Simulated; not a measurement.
# Ca2F: one candidate structure, part 2 of 3

Where does Ca2F go from the start given, marcasite type (Pnnm, No. 58)?

DFT PBE, scalar-relativistic, plane waves, PAW.

### Step 4. A loose first relaxation (candidate A)

Contents of input.yaml:

```yaml
crystal:
  lattice:
    - [6.1614600537, 0.0, 0.0]
    - [0.0, 7.5968187605, 0.0]
    - [0.0, 0.0, 3.5333073238]
  atoms:
    - { symbol: Ca, position: [0.2622713585, 0.3852055155, 0.0] }
    - { symbol: Ca, position: [0.7377286415, 0.6147944845, 0.0] }
    - { symbol: Ca, position: [0.7622713585, 0.1147944845, 0.5] }
    - { symbol: Ca, position: [0.2377286415, 0.8852055155, 0.5] }
    - { symbol: F, position: [0.0, 0.0, 0.0] }
    - { symbol: F, position: [0.5, 0.5, 0.5] }
basis:
  ecutwfc: 420
kpoints:
  mp_grid: { grid: [4, 2, 6] }
hamiltonian:
  xc: pbe
scf:
  occupations: { method: gaussian, width: 0.1 }
  lower_state_search: "off"
output:
  forces: true
  stress: true
  eigenvalues: true
relax:
  adjacent_minimum: "off"
  f_tol: 0.04
  max_steps: 70
  cell: { stress_tol: 0.4 }
```

Command:

```bash
$ dft run input.yaml --threads 1 --pin off --max-ram 2560MiB --backend cpu --events-out ev --progress --plain --runs-dir out
```

The log of the run, cut to the lines that bear on the results:

```text
Warning: RAYON_NUM_THREADS=1 ignored (pool sized by the plan → 1); use --threads N
[...]
Pseudopotentials: kind: paw
Pseudopotential: Ca, paw, valence charge 10, recommended cutoff 420 eV (normal), Ca.paw
Pseudopotential: F, paw, valence charge 7, recommended cutoff 420 eV (normal), F.paw
Functional definition: PBE
[...]
Crystal: 6 atoms, lattice volume = 165.385 Å³
[...]
  cell:  # Å, volume = 165.3853 Å³
    - [6.1614600537, 0.0, 0.0]
    - [0.0, 7.5968187605, 0.0]
    - [0.0, 0.0, 3.5333073238]
  atoms:
    - { symbol: Ca, position: [0.2622713585, 0.3852055155, 0.0] }
    - { symbol: Ca, position: [0.7377286414999998, 0.6147944845000001, 0.0] }
    - { symbol: Ca, position: [0.7622713584999999, 0.11479448450000002, 0.5] }
    - { symbol: Ca, position: [0.2377286415, 0.8852055155000002, 0.5] }
    - { symbol: F, position: [0.0, 0.0, 0.0] }
    - { symbol: F, position: [0.5, 0.5, 0.5] }
```

It took 13 s on 1 thread of Arm Neoverse V2, shared host; peak memory 0.41 GiB.

Step by step:

| step | E - E(step 1) (eV/cell) | largest force component (eV/Å) | pressure (GPa) | volume (Å³) |
| --- | --- | --- | --- | --- |
| 1 | 0.0000 | 0.0282 | 0.01 | 165.39 |
| 2 | 0.0000 | 0.0282 | 0.01 | 165.39 |

Step 1 is the start. Step 2 repeats the geometry before it on a plane-wave basis chosen anew for that cell, so its energy need not be comparable with the rows above.

|  | before | after | change |
| --- | --- | --- | --- |
| a (Å) | 6.161 | 6.161 | 0.0 % |
| b (Å) | 7.597 | 7.597 | 0.0 % |
| c (Å) | 3.533 | 3.533 | 0.0 % |
| volume (Å³/atom) | 27.56 | 27.56 | 0.0 % |
| shortest distance (Å) | 2.455 | 2.455 | 0.0 % |
| space group (0.01 Å) | Pnnm | Pnnm | same |

Forces and stress were held to the start's 8 operations: a distortion of lower symmetry was not tested.

### Step 5. Full relaxation (candidate A)

Edit input.yaml of step 4 so:

```diff
@@ -15,3 +15,3 @@
 kpoints:
-  mp_grid: { grid: [4, 2, 6] }
+  mp_grid: { grid: [6, 6, 10] }
 hamiltonian:
@@ -20,3 +20,2 @@
   occupations: { method: gaussian, width: 0.1 }
-  lower_state_search: "off"
 output:
@@ -27,4 +26,4 @@
   adjacent_minimum: "off"
-  f_tol: 0.04
-  max_steps: 70
-  cell: { stress_tol: 0.4 }
+  f_tol: 0.01
+  max_steps: 80
+  cell: { stress_tol: 0.05 }
```

Command:

```bash
$ dft run input.yaml --threads 1 --pin off --max-ram 2560MiB --backend cpu --events-out ev --progress --plain --runs-dir out
```

The log of the run:

```text
Warning: RAYON_NUM_THREADS=1 ignored (pool sized by the plan → 1); use --threads N
[... 9 set-up lines as earlier in the session ...]
Crystal: 6 atoms, lattice volume = 165.385 Å³
Basis set: ecut = 420 eV, 3223 PW (Γ), exchange–correlation on 90×108×48 points (8 copies of the dense FFT grid, shifted against one another)
Bands: 33, of which v1, the nominal top of the filled ones, is band 27 counted from 1 (26 counted from 0)
[... 2 set-up lines as earlier in the session ...]
k-points: 96 of 360
[... 8 set-up lines as earlier in the session ...]
SCF iter   1: F=—  HF=-8888.520105 eV  |F-HF|=—  |Δ(HF+E_count)|=         —  Δρ=3.04e-3  dr2=1.91e-2  ethr=1.77e-3  ⟨swp⟩=9.0  Hψ=15720  notcnv=0
preconditioner: auto → Kerker (q_TF=auto, 2.264 Å⁻¹)  [metal: Δε(μ)=0.010 eV  Ē_g=6.315 eV  σ=0.100 eV  W_gap=0.06  n_scr=38 (ndim 8)  ℏωp=12.3 eV  f_vac=0.000  D(μ)=5.12/eV (n_scr^D=38)]
SCF iter   2: F=—  HF=-8888.519173 eV  |F-HF|=—  |Δ(HF+E_count)|=   9.32e-4  Δρ=1.57e-3  dr2=5.88e-3  ethr=3.54e-5  ⟨swp⟩=2.0  Hψ=4714  notcnv=0
SCF iter   3: F=—  HF=-8888.518811 eV  |F-HF|=—  |Δ(HF+E_count)|=   3.62e-4  Δρ=8.48e-4  dr2=2.12e-3  ethr=1.09e-5  ⟨swp⟩=2.4  Hψ=4828  notcnv=0
SCF iter   4: F=—  HF=-8888.518559 eV  |F-HF|=—  |Δ(HF+E_count)|=   2.51e-4  Δρ=2.16e-4  dr2=1.30e-4  ethr=3.93e-6  ⟨swp⟩=2.0  Hψ=4001  notcnv=0
SCF iter   5: F=—  HF=-8888.518571 eV  |F-HF|=—  |Δ(HF+E_count)|=   1.15e-5  Δρ=7.00e-5  dr2=1.26e-5  ethr=2.41e-7  ⟨swp⟩=2.3  Hψ=4137  notcnv=0
SCF iter   6: F=—  HF=-8888.518582 eV  |F-HF|=—  |Δ(HF+E_count)|=   1.07e-5  Δρ=1.95e-5  dr2=1.17e-6  ethr=2.33e-8  ⟨swp⟩=2.0  Hψ=4026  notcnv=0
SCF iter   7: F=—  HF=-8888.518582 eV  |F-HF|=—  |Δ(HF+E_count)|=   8.25e-8  Δρ=7.88e-6  dr2=1.21e-7  ethr=2.16e-9  ⟨swp⟩=2.0  Hψ=5144  notcnv=0
SCF iter   8: F=-8888.518582 eV  HF=-8888.518582 eV  |F-HF|=4.79e-9  |Δ(HF+E_count)|=   1.27e-8  Δρ=2.16e-6  dr2=1.55e-8  ethr=1.85e-10  ⟨swp⟩=8.6  Hψ=14402  notcnv=0
SCF 1 converged in 8 iterations: F = -8888.518582 eV  dr2 = 1.55e-8
relax step   1: F+E_penalty+E_count = -8888.51858162 eV  Δ(F+E_penalty+E_count) = +0.000e0 eV  max|allowed force component| = 2.831e-2 eV/Å  Δτ_max = 0.0000 Å  P = +0.014 GPa  Ω = 165.385 Å³  (8 SCF iters, dr2 threshold 1.00e-7 eV, accepted)
Crystal: 6 atoms, lattice volume = 164.829 Å³
Basis set: ecut = 420 eV, 3203 PW (Γ), exchange–correlation on 90×108×48 points (8 copies of the dense FFT grid, shifted against one another)
[... 2 set-up lines as earlier in the session ...]
iter 1 solved again at ethr=3.93e-5 eV; its pass at ethr=3.10e-3 eV (dr2=2.12e-2 eV) is discarded
SCF iter   1: F=—  HF=-8888.522567 eV  |F-HF|=—  |Δ(HF+E_count)|=         —  Δρ=3.27e-3  dr2=2.16e-2  ethr=3.93e-5  ⟨swp⟩=1.6  Hψ=18418  notcnv=0
preconditioner: auto → Kerker (q_TF=auto, 2.265 Å⁻¹)  [metal: Δε(μ)=0.006 eV  Ē_g=6.225 eV  σ=0.100 eV  W_gap=0.03  n_scr=38 (ndim 8)  ℏωp=12.3 eV  f_vac=0.000  D(μ)=4.82/eV (n_scr^D=38)]
SCF iter   2: F=—  HF=-8888.517187 eV  |F-HF|=—  |Δ(HF+E_count)|=   5.38e-3  Δρ=1.66e-3  dr2=6.74e-3  ethr=3.93e-5  ⟨swp⟩=2.2  Hψ=5174  notcnv=0
SCF iter   3: F=—  HF=-8888.515119 eV  |F-HF|=—  |Δ(HF+E_count)|=   2.07e-3  Δρ=6.09e-4  dr2=1.08e-3  ethr=1.25e-5  ⟨swp⟩=2.0  Hψ=5063  notcnv=0
SCF iter   4: F=—  HF=-8888.514856 eV  |F-HF|=—  |Δ(HF+E_count)|=   2.62e-4  Δρ=4.18e-4  dr2=2.56e-4  ethr=2.00e-6  ⟨swp⟩=2.0  Hψ=4166  notcnv=0
SCF iter   5: F=—  HF=-8888.514778 eV  |F-HF|=—  |Δ(HF+E_count)|=   7.86e-5  Δρ=1.22e-4  dr2=4.14e-5  ethr=4.73e-7  ⟨swp⟩=2.0  Hψ=5092  notcnv=0
SCF iter   6: F=—  HF=-8888.514781 eV  |F-HF|=—  |Δ(HF+E_count)|=   3.57e-6  Δρ=2.21e-5  dr2=1.03e-6  ethr=7.67e-8  ⟨swp⟩=2.1  Hψ=4164  notcnv=0
SCF iter   7: F=-8888.514782 eV  HF=-8888.514782 eV  |F-HF|=6.28e-9  |Δ(HF+E_count)|=   6.27e-7  Δρ=4.90e-6  dr2=6.74e-8  ethr=1.11e-9  ⟨swp⟩=7.4  Hψ=14827  notcnv=0
SCF 2 converged in 7 iterations: F = -8888.514782 eV  dr2 = 6.74e-8
relax step   2: F+E_penalty+E_count = -8888.51478209 eV  Δ(F+E_penalty+E_count) = +3.800e-3 eV  max|allowed force component| = 7.355e-2 eV/Å  Δτ_max = 0.0343 Å  P = +0.090 GPa  Ω = 164.829 Å³  energy of the carried Pulay correction = +5.039e-4 eV  (7 SCF iters, dr2 threshold 6.00e-7 eV, rejected (line search))
Crystal: 6 atoms, lattice volume = 166.038 Å³
Basis set: ecut = 420 eV, 3239 PW (Γ), exchange–correlation on 90×108×48 points (8 copies of the dense FFT grid, shifted against one another)
iter 1 solved again at ethr=2.71e-5 eV; its pass at ethr=3.10e-3 eV (dr2=1.46e-2 eV) is discarded
SCF iter   1: F=—  HF=-8888.528308 eV  |F-HF|=—  |Δ(HF+E_count)|=         —  Δρ=2.65e-3  dr2=1.49e-2  ethr=2.71e-5  ⟨swp⟩=1.7  Hψ=17735  notcnv=0
preconditioner: auto → Kerker (q_TF=auto, 2.263 Å⁻¹)  [metal: Δε(μ)=0.013 eV  Ē_g=6.321 eV  σ=0.100 eV  W_gap=0.08  n_scr=38 (ndim 8)  ℏωp=12.2 eV  f_vac=0.000  D(μ)=5.09/eV (n_scr^D=38)]
SCF iter   2: F=—  HF=-8888.524547 eV  |F-HF|=—  |Δ(HF+E_count)|=   3.76e-3  Δρ=1.27e-3  dr2=4.06e-3  ethr=2.71e-5  ⟨swp⟩=2.8  Hψ=5444  notcnv=0
SCF iter   3: F=—  HF=-8888.523373 eV  |F-HF|=—  |Δ(HF+E_count)|=   1.17e-3  Δρ=5.90e-4  dr2=1.06e-3  ethr=7.52e-6  ⟨swp⟩=2.1  Hψ=4936  notcnv=0
SCF iter   4: F=—  HF=-8888.523075 eV  |F-HF|=—  |Δ(HF+E_count)|=   2.98e-4  Δρ=2.37e-4  dr2=1.71e-4  ethr=1.97e-6  ⟨swp⟩=2.0  Hψ=4035  notcnv=0
SCF iter   5: F=—  HF=-8888.523027 eV  |F-HF|=—  |Δ(HF+E_count)|=   4.86e-5  Δρ=8.82e-5  dr2=2.17e-5  ethr=3.17e-7  ⟨swp⟩=2.0  Hψ=4035  notcnv=0
SCF iter   6: F=—  HF=-8888.523025 eV  |F-HF|=—  |Δ(HF+E_count)|=   1.95e-6  Δρ=1.72e-5  dr2=6.02e-7  ethr=4.02e-8  ⟨swp⟩=2.6  Hψ=5207  notcnv=0
SCF iter   7: F=—  HF=-8888.523025 eV  |F-HF|=—  |Δ(HF+E_count)|=   3.02e-7  Δρ=3.54e-6  dr2=3.36e-8  ethr=1.11e-9  ⟨swp⟩=2.6  Hψ=5570  notcnv=0
SCF iter   8: F=—  HF=-8888.523025 eV  |F-HF|=—  |Δ(HF+E_count)|=   2.96e-9  Δρ=9.78e-7  dr2=1.88e-9  ethr=6.23e-11  ⟨swp⟩=2.4  Hψ=4241  notcnv=0
SCF iter   9: F=—  HF=-8888.523025 eV  |F-HF|=—  |Δ(HF+E_count)|=   1.07e-9  Δρ=2.59e-7  dr2=1.45e-10  ethr=3.48e-12  ⟨swp⟩=2.1  Hψ=5115  notcnv=0
SCF iter  10: F=-8888.523025 eV  HF=-8888.523025 eV  |F-HF|=9.09e-12  |Δ(HF+E_count)|=  3.46e-11  Δρ=8.36e-8  dr2=1.43e-11  ethr=1.00e-12  ⟨swp⟩=5.5  Hψ=11027  notcnv=0
SCF 3 converged in 10 iterations: F = -8888.523025 eV  dr2 = 1.43e-11
relax step   3: F+E_penalty+E_count = -8888.52302521 eV  Δ(F+E_penalty+E_count) = -4.444e-3 eV  max|allowed force component| = 7.484e-3 eV/Å  Δτ_max = 0.0069 Å  P = -0.055 GPa  Ω = 166.038 Å³  energy of the carried Pulay correction = -5.890e-4 eV  (10 SCF iters, accepted)
Crystal: 6 atoms, lattice volume = 165.719 Å³
Basis set: ecut = 420 eV, 3231 PW (Γ), exchange–correlation on 90×108×48 points (8 copies of the dense FFT grid, shifted against one another)
iter 1 solved again at ethr=9.10e-7 eV; its pass at ethr=3.10e-3 eV (dr2=4.91e-4 eV) is discarded
SCF iter   1: F=—  HF=-8888.523613 eV  |F-HF|=—  |Δ(HF+E_count)|=         —  Δρ=4.21e-4  dr2=5.64e-4  ethr=9.10e-7  ⟨swp⟩=2.8  Hψ=16447  notcnv=0
preconditioner: auto → Kerker (q_TF=auto, 2.263 Å⁻¹)  [metal: Δε(μ)=0.009 eV  Ē_g=6.265 eV  σ=0.100 eV  W_gap=0.05  n_scr=38 (ndim 8)  ℏωp=12.2 eV  f_vac=0.000  D(μ)=5.05/eV (n_scr^D=38)]
SCF iter   2: F=—  HF=-8888.523500 eV  |F-HF|=—  |Δ(HF+E_count)|=   1.13e-4  Δρ=2.08e-4  dr2=1.68e-4  ethr=9.10e-7  ⟨swp⟩=2.5  Hψ=4973  notcnv=0
SCF iter   3: F=—  HF=-8888.523457 eV  |F-HF|=—  |Δ(HF+E_count)|=   4.24e-5  Δρ=1.15e-4  dr2=5.94e-5  ethr=3.11e-7  ⟨swp⟩=2.5  Hψ=4967  notcnv=0
SCF iter   4: F=—  HF=-8888.523432 eV  |F-HF|=—  |Δ(HF+E_count)|=   2.52e-5  Δρ=3.98e-5  dr2=4.84e-6  ethr=1.10e-7  ⟨swp⟩=2.0  Hψ=4139  notcnv=0
SCF iter   5: F=—  HF=-8888.523432 eV  |F-HF|=—  |Δ(HF+E_count)|=   8.99e-8  Δρ=1.47e-5  dr2=6.58e-7  ethr=8.97e-9  ⟨swp⟩=2.7  Hψ=5445  notcnv=0
SCF iter   6: F=—  HF=-8888.523432 eV  |F-HF|=—  |Δ(HF+E_count)|=   5.39e-8  Δρ=3.37e-6  dr2=3.35e-8  ethr=1.22e-9  ⟨swp⟩=2.4  Hψ=4481  notcnv=0
SCF iter   7: F=-8888.523432 eV  HF=-8888.523432 eV  |F-HF|=1.67e-10  |Δ(HF+E_count)|=  9.17e-10  Δρ=7.38e-7  dr2=1.25e-9  ethr=5.07e-11  ⟨swp⟩=4.5  Hψ=10226  notcnv=0
SCF 4 converged in 7 iterations: F = -8888.523432 eV  dr2 = 1.25e-9
relax step   4: F+E_penalty+E_count = -8888.52343230 eV  Δ(F+E_penalty+E_count) = -4.071e-4 eV  max|allowed force component| = 7.747e-3 eV/Å  Δτ_max = 0.0039 Å  P = +0.005 GPa  Ω = 165.719 Å³  energy of the carried Pulay correction = -3.010e-4 eV  (7 SCF iters, dr2 threshold 2.74e-8 eV, accepted)
Initial wavefunctions: pseudopotential atomic-orbital guess (no wavefunctions were taken with the density)
iter 1 solved again at ethr=1.27e-7 eV; its pass at ethr=3.10e-3 eV (dr2=6.88e-5 eV) is discarded
SCF iter   1: F=—  HF=-8888.524018 eV  |F-HF|=—  |Δ(HF+E_count)|=         —  Δρ=4.91e-5  dr2=4.88e-7  ethr=1.27e-7  ⟨swp⟩=3.5  Hψ=23909  notcnv=0
preconditioner: auto → Kerker (q_TF=auto, 2.263 Å⁻¹)  [metal: Δε(μ)=0.011 eV  Ē_g=6.276 eV  σ=0.100 eV  W_gap=0.06  n_scr=38 (ndim 8)  ℏωp=12.2 eV  f_vac=0.000  D(μ)=5.06/eV (n_scr^D=38)]
SCF iter   2: F=—  HF=-8888.524013 eV  |F-HF|=—  |Δ(HF+E_count)|=   5.09e-6  Δρ=2.52e-5  dr2=1.31e-7  ethr=9.05e-10  ⟨swp⟩=2.0  Hψ=5315  notcnv=0
SCF iter   3: F=—  HF=-8888.524013 eV  |F-HF|=—  |Δ(HF+E_count)|=   7.59e-7  Δρ=5.04e-6  dr2=1.74e-8  ethr=2.43e-10  ⟨swp⟩=2.0  Hψ=5325  notcnv=0
SCF iter   4: F=—  HF=-8888.524013 eV  |F-HF|=—  |Δ(HF+E_count)|=   3.10e-9  Δρ=5.51e-7  dr2=3.86e-10  ethr=3.22e-11  ⟨swp⟩=2.0  Hψ=5111  notcnv=0
SCF iter   5: F=—  HF=-8888.524013 eV  |F-HF|=—  |Δ(HF+E_count)|=  2.40e-10  Δρ=2.30e-7  dr2=8.44e-11  ethr=1.00e-12  ⟨swp⟩=8.0  Hψ=14092  notcnv=0
SCF iter   6: F=-8888.524013 eV  HF=-8888.524013 eV  |F-HF|=1.82e-12  |Δ(HF+E_count)|=  7.28e-12  Δρ=1.04e-7  dr2=1.30e-11  ethr=1.00e-12  ⟨swp⟩=4.0  Hψ=9192  notcnv=0
SCF 5 converged in 6 iterations: F = -8888.524013 eV  dr2 = 1.30e-11
relax step   5: F+E_penalty+E_count = -8888.52401348 eV  Δ(F+E_penalty+E_count) = -5.812e-4 eV  max|allowed force component| = 7.743e-3 eV/Å  Δτ_max = 0.0000 Å  P = +0.012 GPa  Ω = 165.719 Å³  stress off target by 3.35e-2 GPa  SCF on the basis re-selected at this cell (its energy is not comparable with the rows above)  (6 SCF iters)
basis re-selected at this cell: Δ(F+E_penalty+E_count) = -5.812e-4 eV, ΔP = +0.007 GPa vs the last step (what re-selecting the basis moved, of the pressure what is left beyond the Pulay correction that the steps carried, after the strain that the cell walked since its last selection, with what the two solves' SCF thresholds leave and, on support functions, any second-order correction that the steps lacked; it is no measure of the basis error at this ecutwfc). This SCF's stress stands 3.35e-2 GPa from its target on what of the cell is left free (relax.cell.stress_tol is 5.00e-2 GPa) and its largest allowed force component is 7.74e-3 eV/Å (relax.f_tol is 1.00e-2 eV/Å): within both
SCF converged after 6 iterations
Free energy (F): -8888.524013 eV
Harris-Foulkes:  -8888.524013 eV  (|F-HF|=1.82e-12)
Internal energy: -8888.498727 eV  (E = F + TS)
E sigma→0 (E₀):  -8888.511370 eV
Entropy (-TS):   -0.025286 eV (-4.214 meV/atom)
Fermi energy:    6.242137 eV
--- Per-component energies (eV) ---
  E_band       = -756.022694
  E_kinetic    = 1518.582103
  E_local      = -4837.869386  (includes V_loc(G=0)·N_el)
  E_nonlocal   = 400.835508
  E_hartree    = 1718.917245
  E_xc         = -706.138198
  E_vxc        = -885.959740  (∫ρ·V_xc dr)
  E_paw        = -3833.648746  (= ΣΔE_a)
  E_vpaw       = -389.449713  (= ΣTr[D̂ρ^β])
  E_aug_tail   = 0.004092  (compensation charges beyond the density's cutoff)
  E_ewald      = -3149.181346
  E_smearing   = -0.025286  (= −TS)
  E_closure    = 0.000000  (closes the sum)
  Σ components = -8888.524013   (vs F -8888.524013, Δ=0.00e0)
--- Forces (eV/Å), atoms counted from 1 ---
  atom   1  Ca     0.00774336     0.00498418     0.00000000
  atom   2  Ca    -0.00774336    -0.00498418     0.00000000
  atom   3  Ca     0.00774336    -0.00498418     0.00000000
  atom   4  Ca    -0.00774336     0.00498418     0.00000000
  atom   5  F      0.00000000     0.00000000     0.00000000
  atom   6  F      0.00000000     0.00000000     0.00000000
  max |Σ_I F_I| component: 1.73e-18 eV/Å
--- Stress (GPa, compression-positive) ---
        0.028391       0.000000       0.000000
        0.000000       0.033485       0.000000
        0.000000       0.000000      -0.026951
  P = ⅓ Tr σ = 0.0116 GPa (0.116 kbar)
--- Band table (eV; the first three rows and the last of 96) ---
  k-point 0: bands = ["-36.0962", "-36.0884", "-36.0735", "-36.0722", "-19.4857", "-19.4473", "-17.0954", "-17.0697", "-17.0534", "-17.0297", "-17.0063", "-16.9976", "-16.9904", "-16.9851", "-16.9705", "-16.9678", "-16.9248", "-16.9165", "-1.2107", "-1.1988", "-1.0025", "-0.9726", "-0.7296", "-0.7169", "2.8742", "5.3668", "5.6228", "6.0574", "6.5414", "7.1267", "7.3816", "7.6890", "8.0507"]
  k-point 1: bands = ["-36.0940", "-36.0865", "-36.0717", "-36.0704", "-19.4832", "-19.4470", "-17.0911", "-17.0695", "-17.0543", "-17.0511", "-17.0480", "-17.0261", "-16.9963", "-16.9924", "-16.9917", "-16.9812", "-16.8888", "-16.8848", "-1.1902", "-1.1799", "-1.0521", "-1.0120", "-0.7180", "-0.7081", "3.0322", "5.4457", "5.6620", "6.1312", "6.6055", "7.1362", "7.4759", "7.7392", "8.1287"]
  k-point 2: bands = ["-36.0881", "-36.0817", "-36.0668", "-36.0657", "-19.4777", "-19.4476", "-17.1296", "-17.1178", "-17.0797", "-17.0579", "-17.0564", "-17.0490", "-17.0356", "-17.0241", "-16.9916", "-16.9783", "-16.8672", "-16.8631", "-1.1688", "-1.1417", "-1.1355", "-1.1128", "-0.6872", "-0.6836", "3.4714", "5.6459", "5.7839", "6.3255", "6.7173", "7.1942", "7.6128", "7.9131", "8.3714"]
  k-point 95: bands = ["-36.0662", "-36.0662", "-36.0583", "-36.0583", "-19.4643", "-19.4643", "-17.2079", "-17.2079", "-17.1664", "-17.1664", "-17.0370", "-17.0370", "-17.0262", "-17.0262", "-16.9772", "-16.9772", "-16.9279", "-16.9279", "-1.3756", "-1.3756", "-1.0494", "-1.0494", "-0.6169", "-0.6169", "6.0902", "6.0902", "6.4377", "6.4377", "6.5107", "6.5107", "7.7472", "7.7472", "7.8612"]
--- Relaxed structure (4 steps of the walk, 3 accepted, 1 SCFs on fresh bases) ---
  F+E_penalty+E_count = -8888.52401348 eV   max|allowed force component| = 7.743e-3 eV/Å   (the final SCF, on the basis selected at the relaxed cell)
  cell:  # Å, volume = 165.7187 Å³
    - [6.181697220544781, 0.0, 0.0]
    - [0.0, 7.659538950749107, 0.0]
    - [0.0, 0.0, 3.4999443584990835]
  atoms:
    - { symbol: Ca, position: [0.26132266122912634, 0.3846407915604107, 0.0] }
    - { symbol: Ca, position: [0.7386773387708735, 0.6153592084395892, 0.0] }
    - { symbol: Ca, position: [0.7613226612291264, 0.11535920843958933, 0.5] }
    - { symbol: Ca, position: [0.23867733877087363, 0.8846407915604109, 0.5] }
    - { symbol: F, position: [-1.1731009241707608e-20, 1.9013846503761502e-35, 0.0] }
    - { symbol: F, position: [0.5, 0.5, 0.5] }
```

Wall time 2.2 min (1 thread of Arm Neoverse V2, shared host); peak memory 0.63 GiB.

Relaxation path:

```
step  energy from step 1 (eV/cell)  largest force component (eV/Å)  pressure (GPa)  volume (Å³)
   1                        0.0000                          0.0283            0.01       165.39
   2                        0.0038                          0.0735            0.09       164.83
   3                       -0.0044                          0.0075           -0.05       166.04
   4                       -0.0048                          0.0077            0.01       165.72
   5                       -0.0054                          0.0077            0.01       165.72
```

Step 1 is the start. Step 5 repeats the geometry before it on a plane-wave basis chosen anew for that cell, so its energy need not be comparable with the rows above. Step 2 was tried and not accepted.

|  | before | after | change |
| --- | --- | --- | --- |
| a (Å) | 6.161 | 6.182 | +0.3 % |
| b (Å) | 7.597 | 7.660 | +0.8 % |
| c (Å) | 3.533 | 3.500 | -0.9 % |
| volume (Å³/atom) | 27.56 | 27.62 | +0.2 % |
| shortest distance (Å) | 2.455 | 2.454 | -0.1 % |
| space group (0.01 Å) | Pnnm | Pnnm | same |

Forces and stress were held to the start's 8 operations: a distortion of lower symmetry was not tested.

[end of part 2 of 3]
